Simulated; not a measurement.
# MgAl12: the cost of one run

Computed with an electronic-structure code (DFT LDA, scalar-relativistic, plane waves, PAW, unless a step's input says otherwise).

2 further runs of the same task are left out: 2 set aside as unsound or not needed.

### 1 Starting point

The structure is cubic, space group Fm-3m (No. 225). The conventional cell has a = 4.048 Å, b = 4.048 Å, c = 4.048 Å, α = 90.00°, β = 90.00°, γ = 90.00°. Around Al (site symmetry m-3m) lie 12 Al at 2.86 Å.

Structure file:

```
Al
1.0
     0.00000    2.02398    2.02398
     2.02398    0.00000    2.02398
     2.02398    2.02398    0.00000
Al
1
Direct
  0.00000 0.00000 0.00000
```

Source of the structure: the Crystallography Open Database.

### 8 The grid

Atoms count from 1 in the order of the input.

Mg is moved over the surface cell; relaxed at each place: the height of the adsorbate's atoms and the top layer of the substrate; the origin of the map has the adsorbate above Al9.

- position of Mg13 along the first surface vector, from above Al9: 6 values from 0.000 to 0.833, periodic
- position of Mg13 along the second surface vector, from above Al9: 6 values from 0.000 to 0.833, periodic

Relaxed at each point: the height of the adsorbate's atoms and the top layer of the substrate. Points are written as (first, second).

The two vectors of the plane (Å): (2.817, 0.000, 0.000); (0.000, 2.817, 0.000).

(The set-up runs are not shown.)

### 9 Grid point (0/6, 0/6) of the map's two axes

input.yaml reads:

```yaml
crystal:
  lattice:
    - [5.634373102, 0.0, 0.0]
    - [0.0, 5.634373102, 0.0]
    - [0.0, 0.0, 19.6039189496]
  atoms:
    - { symbol: Al, position: [0.25, 0.25, 0.2040408354] }
    - { symbol: Al, position: [0.25, 0.75, 0.2040408354] }
    - { symbol: Al, position: [0.75, 0.25, 0.2040408354] }
    - { symbol: Al, position: [0.75, 0.75, 0.2040408354] }
    - { symbol: Al, position: [0.0, 0.0, 0.3086915083] }
    - { symbol: Al, position: [0.0, 0.5, 0.3086915083] }
    - { symbol: Al, position: [0.5, 0.0, 0.3086915083] }
    - { symbol: Al, position: [0.5, 0.5, 0.3086915083] }
    - { symbol: Al, position: [0.25, 0.25, 0.4133825982] }
    - { symbol: Al, position: [0.25, 0.75, 0.4133825982] }
    - { symbol: Al, position: [0.75, 0.25, 0.4133825982] }
    - { symbol: Al, position: [0.75, 0.75, 0.4133825982] }
    - { symbol: Mg, position: [0.25, 0.25, 0.5470293454] }
basis:
  ecutwfc: 420
kpoints:
  mp_grid: { grid: [5, 5, 1] }
hamiltonian:
  xc: lda
  pseudopotentials: { kind: paw, paw: { folder: soft_1 } }
scf:
  occupations: { method: gaussian, width: 0.1 }
output:
  forces: true
  eigenvalues: true
relax:
  adjacent_minimum: "off"
  f_tol: 0.025
  max_steps: 30
  constraints: [{ sites: [0, 1, 2, 3, 4, 5, 6, 7] }, { sites: [12], fix: xy }]
efield:
  axis: 3
  dipole_correction: true
  ramp_width: 0.04
```

On the command line:

```bash
dft run input.yaml --threads 1 --pin off --max-ram 3072MiB --backend cpu --events-out ev --progress --plain --runs-dir out
```

Q: Estimate wall time and peak memory on 1 thread of Arm Neoverse V1, shared host.

About 78 s, with a peak of 0.56 GiB.
